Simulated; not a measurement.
# Li3PtC5: what a guessed cell relaxes into, part 2 of 2

The task: take a trial cell of Li3PtC5 to zero force and stress.

DFT PBE, scalar-relativistic, plane waves, PAW.

**4. Final relaxation**

The end of the coarse run is made exact in the group found at a tolerance of 0.06 Å and reduced to its primitive cell.

The input, input.yaml:

```yaml
crystal:
  lattice:
    - [3.7295584405, 2.1532615696, 3.0137875507]
    - [-3.7295584405, 2.1532615696, 3.0137875507]
    - [0.0, -4.3065231392, 3.0137875507]
  atoms:
    - { symbol: Li, position: [0.5, 0.5, 0.0] }
    - { symbol: Li, position: [0.0, 0.5, 0.5] }
    - { symbol: Li, position: [0.5, 0.0, 0.5] }
    - { symbol: Pt, position: [0.5, 0.5, 0.5] }
    - { symbol: C, position: [0.7123152552, 0.7123152552, 0.7123152552] }
    - { symbol: C, position: [0.2876847448, 0.2876847448, 0.2876847448] }
    - { symbol: C, position: [0.0, 0.0, 0.0] }
    - { symbol: C, position: [0.8560993514, 0.8560993514, 0.8560993514] }
    - { symbol: C, position: [0.1439006486, 0.1439006486, 0.1439006486] }
basis:
  ecutwfc: 420
kpoints:
  mp_grid: { grid: [6, 6, 6] }
hamiltonian:
  xc: pbe
scf:
  occupations: { method: gaussian, width: 0.1 }
output:
  forces: true
  stress: true
  eigenvalues: true
relax:
  adjacent_minimum: "off"
  f_tol: 0.01
  max_steps: 80
  cell: { stress_tol: 0.05 }
```

The run is started by

```console
$ dft run input.yaml --threads 1 --pin off --max-ram 2560MiB --backend cpu --events-out ev --progress --plain --runs-dir out
```

Log:

```text
Warning: RAYON_NUM_THREADS=1 ignored (pool sized by the plan → 1); use --threads N
[... 10 set-up lines as earlier in the session ...]
Crystal: 9 atoms, lattice volume = 145.217 Å³
Basis set: ecut = 420 eV, 2873 PW (Γ), exchange–correlation on 72×72×72 points (8 copies of the dense FFT grid, shifted against one another)
Bands: 33, of which v1, the nominal top of the filled ones, is band 24 counted from 1 (23 counted from 0)
[... 1 set-up line as earlier in the session ...]
Space group: R-3m (ITA 166), of the structure as read, at distance tolerance 5.3e-5 Å
k-points: 32 of 216
[... 10 set-up lines as earlier in the session ...]
SCF iter   1: F=—  HF=-14390.297875 eV  |F-HF|=—  |Δ(HF+E_count)|=         —  Δρ=1.25e-2  dr2=6.10e-1  ethr=1.77e-3  ⟨swp⟩=6.4  Hψ=4753  notcnv=0  defer=6
preconditioner: auto → LDOS  [metal: Δε(μ)=0.017 eV  Ē_g=10.594 eV  σ=0.100 eV  W_gap=0.10  n_scr=26 (ndim 8)  ℏωp=17.7 eV  f_vac=0.139  D(μ)=3.63/eV (n_scr^D=26)  β→1.0]
SCF iter   2: F=—  HF=-14390.209873 eV  |F-HF|=—  |Δ(HF+E_count)|=   8.80e-2  Δρ=6.61e-3  dr2=1.26e-1  ethr=1.30e-3  ⟨swp⟩=2.0  Hψ=1511  notcnv=0  defer=101
SCF iter   3: F=—  HF=-14390.195700 eV  |F-HF|=—  |Δ(HF+E_count)|=   1.42e-2  Δρ=2.22e-3  dr2=1.36e-2  ethr=2.69e-4  ⟨swp⟩=2.0  Hψ=1472  notcnv=0  defer=101
SCF iter   4: F=—  HF=-14390.193142 eV  |F-HF|=—  |Δ(HF+E_count)|=   2.56e-3  Δρ=8.58e-4  dr2=1.34e-3  ethr=2.89e-5  ⟨swp⟩=2.0  Hψ=1361  notcnv=0  defer=101
SCF iter   5: F=—  HF=-14390.192877 eV  |F-HF|=—  |Δ(HF+E_count)|=   2.66e-4  Δρ=2.75e-4  dr2=1.37e-4  ethr=2.84e-6  ⟨swp⟩=2.1  Hψ=1560  notcnv=0  defer=101
SCF iter   6: F=—  HF=-14390.192869 eV  |F-HF|=—  |Δ(HF+E_count)|=   8.00e-6  Δρ=7.77e-5  dr2=8.94e-6  ethr=2.91e-7  ⟨swp⟩=2.0  Hψ=1452  notcnv=0  defer=101
SCF iter   7: F=—  HF=-14390.192865 eV  |F-HF|=—  |Δ(HF+E_count)|=   3.51e-6  Δρ=2.03e-5  dr2=6.16e-7  ethr=1.90e-8  ⟨swp⟩=2.0  Hψ=1540  notcnv=0  defer=101
SCF iter   8: F=-14390.192865 eV  HF=-14390.192865 eV  |F-HF|=9.44e-9  |Δ(HF+E_count)|=   4.99e-8  Δρ=4.57e-6  dr2=2.50e-8  ethr=2.13e-10  ⟨swp⟩=11.2  Hψ=5393  notcnv=0
SCF 1 converged in 8 iterations: F = -14390.192865 eV  dr2 = 2.50e-8
relax step   1: F+E_penalty+E_count = -14390.19286531 eV  Δ(F+E_penalty+E_count) = +0.000e0 eV  max|allowed force component| = 2.439e-2 eV/Å  Δτ_max = 0.0000 Å  P = +0.201 GPa  Ω = 145.217 Å³  (8 SCF iters, dr2 threshold 1.00e-7 eV, accepted)
Crystal: 9 atoms, lattice volume = 145.647 Å³
Initial density: handed on by an earlier stage of this run
Initial wavefunctions: those handed on with the density
iter 1 solved again at ethr=7.44e-7 eV; its pass at ethr=3.10e-3 eV (dr2=3.50e-4 eV) is discarded
SCF iter   1: F=—  HF=-14390.192725 eV  |F-HF|=—  |Δ(HF+E_count)|=         —  Δρ=3.66e-4  dr2=3.04e-4  ethr=7.44e-7  ⟨swp⟩=2.7  Hψ=5166  notcnv=0
preconditioner: auto → LDOS  [metal: Δε(μ)=0.019 eV  Ē_g=10.598 eV  σ=0.100 eV  W_gap=0.11  n_scr=26 (ndim 8)  ℏωp=17.7 eV  f_vac=0.143  D(μ)=3.24/eV (n_scr^D=18)  β→1.0]
SCF iter   2: F=—  HF=-14390.192635 eV  |F-HF|=—  |Δ(HF+E_count)|=   8.93e-5  Δρ=1.26e-4  dr2=1.59e-5  ethr=6.47e-7  ⟨swp⟩=2.0  Hψ=1563  notcnv=0
SCF iter   3: F=—  HF=-14390.192634 eV  |F-HF|=—  |Δ(HF+E_count)|=   1.07e-6  Δρ=3.96e-5  dr2=3.29e-6  ethr=3.39e-8  ⟨swp⟩=2.0  Hψ=1531  notcnv=0
SCF iter   4: F=-14390.192634 eV  HF=-14390.192634 eV  |F-HF|=6.98e-8  |Δ(HF+E_count)|=   4.41e-7  Δρ=7.68e-6  dr2=1.02e-7  ethr=6.25e-10  ⟨swp⟩=4.2  Hψ=4207  notcnv=0
SCF 2 converged in 4 iterations: F = -14390.192634 eV  dr2 = 1.02e-7
relax step   2: F+E_penalty+E_count = -14390.19263381 eV  Δ(F+E_penalty+E_count) = +2.315e-4 eV  max|allowed force component| = 8.370e-3 eV/Å  Δτ_max = 0.0001 Å  P = +0.047 GPa  Ω = 145.647 Å³  energy of the carried Pulay correction = -5.072e-4 eV  (4 SCF iters, dr2 threshold 2.94e-7 eV, accepted)
Initial wavefunctions: pseudopotential atomic-orbital guess (no wavefunctions were taken with the density)
iter 1 solved again at ethr=1.63e-7 eV; its pass at ethr=3.10e-3 eV (dr2=7.68e-5 eV) is discarded
SCF iter   1: F=—  HF=-14390.193199 eV  |F-HF|=—  |Δ(HF+E_count)|=         —  Δρ=1.65e-5  dr2=1.16e-7  ethr=1.63e-7  ⟨swp⟩=4.0  Hψ=7546  notcnv=0
preconditioner: auto → LDOS  [metal: Δε(μ)=0.019 eV  Ē_g=10.600 eV  σ=0.100 eV  W_gap=0.11  n_scr=26 (ndim 8)  ℏωp=17.7 eV  f_vac=0.142  D(μ)=3.24/eV (n_scr^D=18)  β→1.0]
SCF iter   2: F=—  HF=-14390.193204 eV  |F-HF|=—  |Δ(HF+E_count)|=   4.70e-6  Δρ=4.53e-6  dr2=3.18e-8  ethr=2.47e-10  ⟨swp⟩=3.0  Hψ=2043  notcnv=0
SCF iter   3: F=—  HF=-14390.193204 eV  |F-HF|=—  |Δ(HF+E_count)|=   5.37e-9  Δρ=1.75e-6  dr2=7.67e-9  ethr=6.76e-11  ⟨swp⟩=2.3  Hψ=1586  notcnv=0
SCF iter   4: F=—  HF=-14390.193204 eV  |F-HF|=—  |Δ(HF+E_count)|=   6.41e-9  Δρ=1.00e-6  dr2=1.85e-9  ethr=1.63e-11  ⟨swp⟩=2.8  Hψ=1494  notcnv=0
SCF iter   5: F=—  HF=-14390.193204 eV  |F-HF|=—  |Δ(HF+E_count)|=   5.28e-9  Δρ=3.70e-7  dr2=2.78e-10  ethr=3.93e-12  ⟨swp⟩=2.0  Hψ=1511  notcnv=0
SCF iter   6: F=-14390.193204 eV  HF=-14390.193204 eV  |F-HF|=3.64e-12  |Δ(HF+E_count)|=  1.75e-10  Δρ=9.50e-8  dr2=2.07e-11  ethr=1.00e-12  ⟨swp⟩=6.2  Hψ=3862  notcnv=0
SCF 3 converged in 6 iterations: F = -14390.193204 eV  dr2 = 2.07e-11
relax step   3: F+E_penalty+E_count = -14390.19320382 eV  Δ(F+E_penalty+E_count) = -5.700e-4 eV  max|allowed force component| = 8.284e-3 eV/Å  Δτ_max = 0.0000 Å  P = +0.052 GPa  Ω = 145.647 Å³  stress off target by 6.98e-2 GPa  SCF on the basis re-selected at this cell (its energy is not comparable with the rows above)  (6 SCF iters)
basis re-selected at this cell: Δ(F+E_penalty+E_count) = -5.700e-4 eV, ΔP = +0.005 GPa vs the last step (what re-selecting the basis moved, of the pressure what is left beyond the Pulay correction that the steps carried, after the strain that the cell walked since its last selection, with what the two solves' SCF thresholds leave and, on support functions, any second-order correction that the steps lacked; it is no measure of the basis error at this ecutwfc). This SCF's stress stands 6.98e-2 GPa from its target on what of the cell is left free (relax.cell.stress_tol is 5.00e-2 GPa) and its largest allowed force component is 8.28e-3 eV/Å (relax.f_tol is 1.00e-2 eV/Å): not within both, so this SCF does not close the relaxation
Crystal: 9 atoms, lattice volume = 145.983 Å³
Basis set: ecut = 420 eV, 2885 PW (Γ), exchange–correlation on 72×72×72 points (8 copies of the dense FFT grid, shifted against one another)
iter 1 solved again at ethr=3.57e-7 eV; its pass at ethr=3.10e-3 eV (dr2=1.68e-4 eV) is discarded
SCF iter   1: F=—  HF=-14390.192886 eV  |F-HF|=—  |Δ(HF+E_count)|=         —  Δρ=2.36e-4  dr2=1.32e-4  ethr=3.57e-7  ⟨swp⟩=2.4  Hψ=5095  notcnv=0
preconditioner: auto → LDOS  [metal: Δε(μ)=0.019 eV  Ē_g=10.593 eV  σ=0.100 eV  W_gap=0.11  n_scr=26 (ndim 8)  ℏωp=17.7 eV  f_vac=0.144  D(μ)=3.26/eV (n_scr^D=18)  β→1.0]
SCF iter   2: F=—  HF=-14390.192850 eV  |F-HF|=—  |Δ(HF+E_count)|=   3.60e-5  Δρ=8.05e-5  dr2=8.11e-6  ethr=2.81e-7  ⟨swp⟩=2.0  Hψ=1547  notcnv=0
SCF iter   3: F=—  HF=-14390.192852 eV  |F-HF|=—  |Δ(HF+E_count)|=   1.68e-6  Δρ=2.77e-5  dr2=1.68e-6  ethr=1.73e-8  ⟨swp⟩=2.1  Hψ=1536  notcnv=0
SCF iter   4: F=—  HF=-14390.192852 eV  |F-HF|=—  |Δ(HF+E_count)|=   2.67e-7  Δρ=6.67e-6  dr2=9.90e-8  ethr=3.57e-9  ⟨swp⟩=2.0  Hψ=1490  notcnv=0
SCF iter   5: F=—  HF=-14390.192852 eV  |F-HF|=—  |Δ(HF+E_count)|=   1.56e-8  Δρ=3.20e-6  dr2=2.46e-8  ethr=2.59e-11  ⟨swp⟩=5.2  Hψ=3678  notcnv=0
SCF iter   6: F=-14390.192852 eV  HF=-14390.192852 eV  |F-HF|=2.76e-9  |Δ(HF+E_count)|=   3.53e-9  Δρ=1.17e-6  dr2=3.53e-9  ethr=2.59e-11  ⟨swp⟩=4.7  Hψ=3166  notcnv=0
SCF 4 converged in 6 iterations: F = -14390.192852 eV  dr2 = 3.53e-9
relax step   4: F+E_penalty+E_count = -14390.19285165 eV  Δ(F+E_penalty+E_count) = +3.522e-4 eV  max|allowed force component| = 3.850e-3 eV/Å  Δτ_max = 0.0001 Å  P = +0.000 GPa  Ω = 145.983 Å³  energy of the carried Pulay correction = -4.305e-4 eV  (6 SCF iters, dr2 threshold 1.22e-8 eV, accepted)
iter 1 solved again at ethr=1.59e-7 eV; its pass at ethr=3.10e-3 eV (dr2=7.49e-5 eV) is discarded
SCF iter   1: F=—  HF=-14390.193212 eV  |F-HF|=—  |Δ(HF+E_count)|=         —  Δρ=1.31e-5  dr2=2.89e-8  ethr=1.59e-7  ⟨swp⟩=4.0  Hψ=7582  notcnv=0
eigensolver tolerance schedule: the retry pair's looser diagonalisation over-reported the residual by 2591.83 of it (diagonalisation noise at 0.15 of the residual, at the tolerance the schedule requests for it); recorded, not acted on — ethr = c·dr2/N_el stays at c = 1.0e-1
preconditioner: auto → LDOS  [metal: Δε(μ)=0.019 eV  Ē_g=10.594 eV  σ=0.100 eV  W_gap=0.11  n_scr=26 (ndim 8)  ℏωp=17.7 eV  f_vac=0.143  D(μ)=3.26/eV (n_scr^D=18)  β→1.0]
SCF iter   2: F=—  HF=-14390.193218 eV  |F-HF|=—  |Δ(HF+E_count)|=   6.61e-6  Δρ=3.19e-6  dr2=1.33e-8  ethr=6.14e-11  ⟨swp⟩=3.0  Hψ=2299  notcnv=0
SCF iter   3: F=—  HF=-14390.193218 eV  |F-HF|=—  |Δ(HF+E_count)|=   6.48e-9  Δρ=1.21e-6  dr2=1.85e-9  ethr=2.83e-11  ⟨swp⟩=3.0  Hψ=1879  notcnv=0
SCF iter   4: F=—  HF=-14390.193218 eV  |F-HF|=—  |Δ(HF+E_count)|=   1.25e-8  Δρ=3.90e-7  dr2=3.56e-10  ethr=3.93e-12  ⟨swp⟩=2.0  Hψ=1670  notcnv=0
SCF iter   5: F=—  HF=-14390.193218 eV  |F-HF|=—  |Δ(HF+E_count)|=  1.13e-10  Δρ=2.04e-7  dr2=9.23e-11  ethr=1.00e-12  ⟨swp⟩=6.6  Hψ=4079  notcnv=0
SCF iter   6: F=-14390.193218 eV  HF=-14390.193218 eV  |F-HF|=3.64e-12  |Δ(HF+E_count)|=  4.37e-11  Δρ=6.22e-8  dr2=1.11e-11  ethr=1.00e-12  ⟨swp⟩=4.0  Hψ=3101  notcnv=0
SCF 5 converged in 6 iterations: F = -14390.193218 eV  dr2 = 1.11e-11
relax step   5: F+E_penalty+E_count = -14390.19321847 eV  Δ(F+E_penalty+E_count) = -3.668e-4 eV  max|allowed force component| = 3.841e-3 eV/Å  Δτ_max = 0.0000 Å  P = +0.002 GPa  Ω = 145.983 Å³  stress off target by 6.14e-3 GPa  SCF on the basis re-selected at this cell (its energy is not comparable with the rows above)  (6 SCF iters)
basis re-selected at this cell: Δ(F+E_penalty+E_count) = -3.668e-4 eV, ΔP = +0.002 GPa vs the last step (what re-selecting the basis moved, of the pressure what is left beyond the Pulay correction that the steps carried, after the strain that the cell walked since its last selection, with what the two solves' SCF thresholds leave and, on support functions, any second-order correction that the steps lacked; it is no measure of the basis error at this ecutwfc). This SCF's stress stands 6.14e-3 GPa from its target on what of the cell is left free (relax.cell.stress_tol is 5.00e-2 GPa) and its largest allowed force component is 3.84e-3 eV/Å (relax.f_tol is 1.00e-2 eV/Å): within both
SCF converged after 6 iterations
Free energy (F): -14390.193218 eV
Harris-Foulkes:  -14390.193218 eV  (|F-HF|=3.64e-12)
Internal energy: -14390.176934 eV  (E = F + TS)
E sigma→0 (E₀):  -14390.185076 eV
Entropy (-TS):   -0.016284 eV (-1.809 meV/atom)
Fermi energy:    4.037222 eV
--- Per-component energies (eV) ---
  E_band       = -810.518634
  E_kinetic    = 1147.409121
  E_local      = -4850.866804  (includes V_loc(G=0)·N_el)
  E_nonlocal   = 236.463177
  E_hartree    = 1826.963120
  E_xc         = -530.622354
  E_vxc        = -636.493939  (∫ρ·V_xc dr)
  E_paw        = -10013.385689  (= ΣΔE_a)
  E_vpaw       = -360.956830  (= ΣTr[D̂ρ^β])
  E_aug_tail   = 0.000315  (compensation charges beyond the density's cutoff)
  E_ewald      = -2206.137819
  E_smearing   = -0.016284  (= −TS)
  E_closure    = -0.000000  (closes the sum)
  Σ components = -14390.193218   (vs F -14390.193218, Δ=0.00e0)
--- Forces (eV/Å), atoms counted from 1 ---
  atom   1  Li     0.00000000    -0.00000000    -0.00000000
  atom   2  Li     0.00000000     0.00000000    -0.00000000
  atom   3  Li     0.00000000    -0.00000000     0.00000000
  atom   4  Pt     0.00000000     0.00000000     0.00000000
  atom   5  C     -0.00000000     0.00000000    -0.00384133
  atom   6  C      0.00000000    -0.00000000     0.00384133
  atom   7  C      0.00000000    -0.00000000     0.00000000
  atom   8  C     -0.00000000     0.00000000     0.00287249
  atom   9  C     -0.00000000    -0.00000000    -0.00287249
  max |Σ_I F_I| component: 2.78e-17 eV/Å
--- Stress (GPa, compression-positive) ---
        0.006135       0.000000       0.000000
        0.000000       0.006135      -0.000000
        0.000000      -0.000000      -0.005014
  P = ⅓ Tr σ = 0.0024 GPa (0.024 kbar)
--- Band table (eV; the first three rows and the last of 32) ---
  k-point 0: bands = ["-94.5001", "-49.2587", "-48.4846", "-48.4846", "-42.2102", "-42.2083", "-42.2083", "-12.1074", "-10.8378", "-9.0887", "-6.5832", "-4.6150", "-1.0975", "-1.0975", "-1.0602", "-1.0602", "-0.9786", "0.8169", "1.3582", "1.3582", "1.8541", "1.8541", "2.2660", "2.2660", "6.4503", "6.4503", "7.4394", "8.1121", "8.1121", "10.6156", "10.6156", "10.6333", "10.6966"]
  k-point 1: bands = ["-94.5001", "-49.2588", "-48.4847", "-48.4846", "-42.2100", "-42.2083", "-42.2083", "-12.0961", "-10.8661", "-9.0365", "-6.6832", "-4.5256", "-1.4301", "-1.2709", "-1.0105", "-0.7942", "-0.7048", "0.8729", "1.2036", "1.2041", "1.3992", "1.4517", "2.8733", "2.9924", "6.0464", "6.1877", "7.6954", "8.1782", "8.3504", "10.0071", "10.3752", "10.5454", "10.5924"]
  k-point 2: bands = ["-94.5001", "-49.2588", "-48.4848", "-48.4846", "-42.2097", "-42.2083", "-42.2082", "-12.0724", "-10.9216", "-8.9269", "-6.8745", "-4.3606", "-1.6823", "-1.3793", "-1.0751", "-0.4131", "-0.3380", "0.5680", "0.6241", "1.0230", "1.3586", "1.3589", "3.7127", "3.9236", "5.4910", "5.5093", "7.5848", "8.3577", "9.0065", "9.6283", "10.0108", "10.2184", "10.6999"]
  k-point 31: bands = ["-94.5001", "-49.2591", "-48.4850", "-48.4850", "-42.2083", "-42.2081", "-42.2081", "-12.0138", "-10.9806", "-8.8772", "-6.9959", "-4.3083", "-1.8830", "-1.8830", "-1.0303", "0.1250", "0.1250", "0.1464", "0.1464", "0.9199", "1.3240", "1.3240", "4.5851", "4.5851", "5.7688", "5.7688", "8.1397", "8.4283", "8.4283", "8.5710", "8.5710", "9.5773", "11.6545"]
--- Relaxed structure (3 steps of the walk, 3 accepted, 2 SCFs on fresh bases) ---
  F+E_penalty+E_count = -14390.19321847 eV   max|allowed force component| = 3.841e-3 eV/Å   (the final SCF, on the basis selected at the relaxed cell)
  cell:  # Å, volume = 145.9832 Å³
    - [3.7387493020546354, 2.158567915973769, 3.0148071967468186]
    - [-3.7387493020546354, 2.158567915973769, 3.0148071967468186]
    - [6.251748852736604e-19, -4.317135831947538, 3.0148071967468186]
  atoms:
    - { symbol: Li, position: [0.5, 0.5, 0.0] }
    - { symbol: Li, position: [0.0, 0.5, 0.5] }
    - { symbol: Li, position: [0.5, 0.0, 0.5] }
    - { symbol: Pt, position: [0.49999999999999994, 0.49999999999999994, 0.49999999999999994] }
    - { symbol: C, position: [0.71228671009525, 0.71228671009525, 0.71228671009525] }
    - { symbol: C, position: [0.2877132899047501, 0.2877132899047501, 0.2877132899047501] }
    - { symbol: C, position: [-2.0818714067466745e-23, -2.0818714067457658e-23, -2.081871406746334e-23] }
    - { symbol: C, position: [0.8560945863176159, 0.8560945863176159, 0.8560945863176159] }
    - { symbol: C, position: [0.14390541368238416, 0.14390541368238416, 0.14390541368238416] }
```

Wall time 2.2 min (1 thread of Intel Xeon at 2.50GHz (Skylake/Cascade Lake), shared host); peak memory 0.49 GiB.

Step by step:

```
step  energy from step 1 (eV/cell)  largest force component (eV/Å)  pressure (GPa)  volume (Å³)
   1                        0.0000                          0.0244            0.20       145.22
   2                        0.0002                          0.0084            0.05       145.65
   3                       -0.0003                          0.0083            0.05       145.65
   4                        0.0000                          0.0039            0.00       145.98
   5                       -0.0004                          0.0038            0.00       145.98
```

Step 1 is the start. Steps 3, 5 each repeat the geometry before them on a plane-wave basis chosen anew, so the energy can jump there without any move.

Lengths and angles in the start's conventional setting:

|  | before | after | change |
| --- | --- | --- | --- |
| a (Å) | 7.459 | 7.477 | +0.2 % |
| b (Å) | 7.459 | 7.477 | +0.2 % |
| c (Å) | 9.041 | 9.044 | 0.0 % |
| volume (Å³/atom) | 16.14 | 16.22 | +0.5 % |
| shortest distance (Å) | 1.300 | 1.301 | +0.1 % |
| space group (0.01 Å) | R-3m | R-3m | same |

Forces and stress were held to the start's 12 operations: a distortion of lower symmetry was not tested.

**5. Changed: dr2_threshold 1.0e-06, mixing.algorithm anderson, mixing.beta 0.5**

The input, input.yaml:

```yaml
crystal:
  lattice:
    - [3.7387493021, 2.158567916, 3.0148071967]
    - [-3.7387493021, 2.158567916, 3.0148071967]
    - [0.0, -4.3171358319, 3.0148071967]
  atoms:
    - { symbol: Li, position: [0.5, 0.5, 0.0] }
    - { symbol: Li, position: [0.0, 0.5, 0.5] }
    - { symbol: Li, position: [0.5, 0.0, 0.5] }
    - { symbol: Pt, position: [0.5, 0.5, 0.5] }
    - { symbol: C, position: [0.7122867101, 0.7122867101, 0.7122867101] }
    - { symbol: C, position: [0.2877132899, 0.2877132899, 0.2877132899] }
    - { symbol: C, position: [0.0, 0.0, 0.0] }
    - { symbol: C, position: [0.8560945863, 0.8560945863, 0.8560945863] }
    - { symbol: C, position: [0.1439054137, 0.1439054137, 0.1439054137] }
basis:
  ecutwfc: 420
kpoints:
  mp_grid: { grid: [6, 6, 6] }
hamiltonian:
  xc: pbe
scf:
  occupations: { method: gaussian, width: 0.1 }
  convergence: { dr2_threshold: 1.0e-06 }
  mixing: { algorithm: anderson, beta: 0.5 }
output:
  forces: true
  eigenvalues: true
  stress: true
```

The run is started by

```console
$ dft run input.yaml --threads 1 --pin off --max-ram 2560MiB --backend cpu --events-out ev --progress --plain --runs-dir out
```

Log, cut to the lines that bear on the results:

```text
Warning: scf.convergence.dr2_threshold = 1e-6 eV is looser than this run's default, which is 1e-7 eV or tighter. The error in the forces grows as the threshold's square root, so leave the key out unless less accurate forces are enough
Warning: output.stress: scf.convergence.dr2_threshold = 1e-6 eV is looser than the 9e-10 eV advised for a printed stress (1e-10 eV for each atom of the cell: 9). What an SCF threshold leaves in a stress goes as its square root, and in the free energy as the threshold itself, and one [...]
Warning: RAYON_NUM_THREADS=1 ignored (pool sized by the plan → 1); use --threads N
[...]
[... 5 set-up lines as earlier in the session ...]
[...]
Crystal: 9 atoms, lattice volume = 145.983 Å³
Basis set: ecut = 420 eV, 2885 PW (Γ), exchange–correlation on 72×72×72 points (8 copies of the dense FFT grid, shifted against one another)
[...]
SCF iter   8: F=-14390.193218 eV  HF=-14390.193218 eV  |F-HF|=4.69e-7  |Δ(HF+E_count)|=   8.38e-6  Δρ=2.51e-5  dr2=8.63e-7  ethr=2.13e-9  ⟨swp⟩=9.4  Hψ=5190  notcnv=0
[...]
SCF converged after 8 iterations
Stability not checked: this state was not tested for a lower state beside it, because the mixer in use, unlike msr1, does not test its closes by its own steps (another_mixer; see scf.mixing.algorithm and scf.lower_state_search)
Free energy (F): -14390.193218 eV
[...]
E sigma→0 (E₀):  -14390.185076 eV
Entropy (-TS):   -0.016285 eV (-1.809 meV/atom)
Fermi energy:    4.037313 eV
[...]
--- Forces (eV/Å), atoms counted from 1 ---
  atom   1  Li    -0.00000000     0.00000000     0.00000000
  atom   2  Li    -0.00000000    -0.00000000    -0.00000000
  atom   3  Li     0.00000000     0.00000000     0.00000000
  atom   4  Pt     0.00000000     0.00000000     0.00000000
  atom   5  C      0.00000000    -0.00000000    -0.00437324
  atom   6  C      0.00000000     0.00000000     0.00437324
  atom   7  C     -0.00000000     0.00000000     0.00000000
  atom   8  C      0.00000000     0.00000000     0.00354386
[...]
--- Stress (GPa, compression-positive) ---
        0.006494      -0.000000       0.000000
       -0.000000       0.006494      -0.000000
        0.000000      -0.000000      -0.002975
  P = ⅓ Tr σ = 0.0033 GPa (0.033 kbar)
--- Band table (eV; the first three rows and the last of 32) ---
[...]
```

Wall time 28 s (1 thread of Intel Xeon at 2.50GHz (Skylake/Cascade Lake), shared host); peak memory 0.46 GiB.

| run | ending | energy change | pressure (GPa) | gap (eV) | force (eV/Å) | cycles | time |
| --- | --- | --- | --- | --- | --- | --- | --- |
| step 4 | converged | 0 | 0.0 | 0.00 | 0.00 | - | 2.2 min |
| variant | converged | 0.0 meV/atom | 0.0 | 0.00 | 0.00 | 8 | 28 s |

Same state: the changed convergence setting and mixing leaves the energy within 0.5 meV/atom.

**6. What came out**

The summary covers parts 1 to 2. Changes of volume or cell count from the first structure of part 1.

| quantity | value |
| --- | --- |
| symmetry at the end (tolerance 0.05 Å) | space group R-3m (No. 166) |
| conventional cell | a = 7.477 Å, b = 7.477 Å, c = 9.044 Å, α = 90.00°, β = 90.00°, γ = 120.00° |
| volume | 16.22 Å³/atom |
| energy over the elements | +0.18 eV/atom |
| gap on the mesh | none (metal) |

In words: The space group R-3m (No. 166) is kept, and the volume per atom grows by 27.9 % from the first guess. The formation energy is positive, so the separate elements lie lower. No finished test with a distortion of lower symmetry is shown, so the end may be a saddle point. Spin-orbit coupling is left out for Pt.
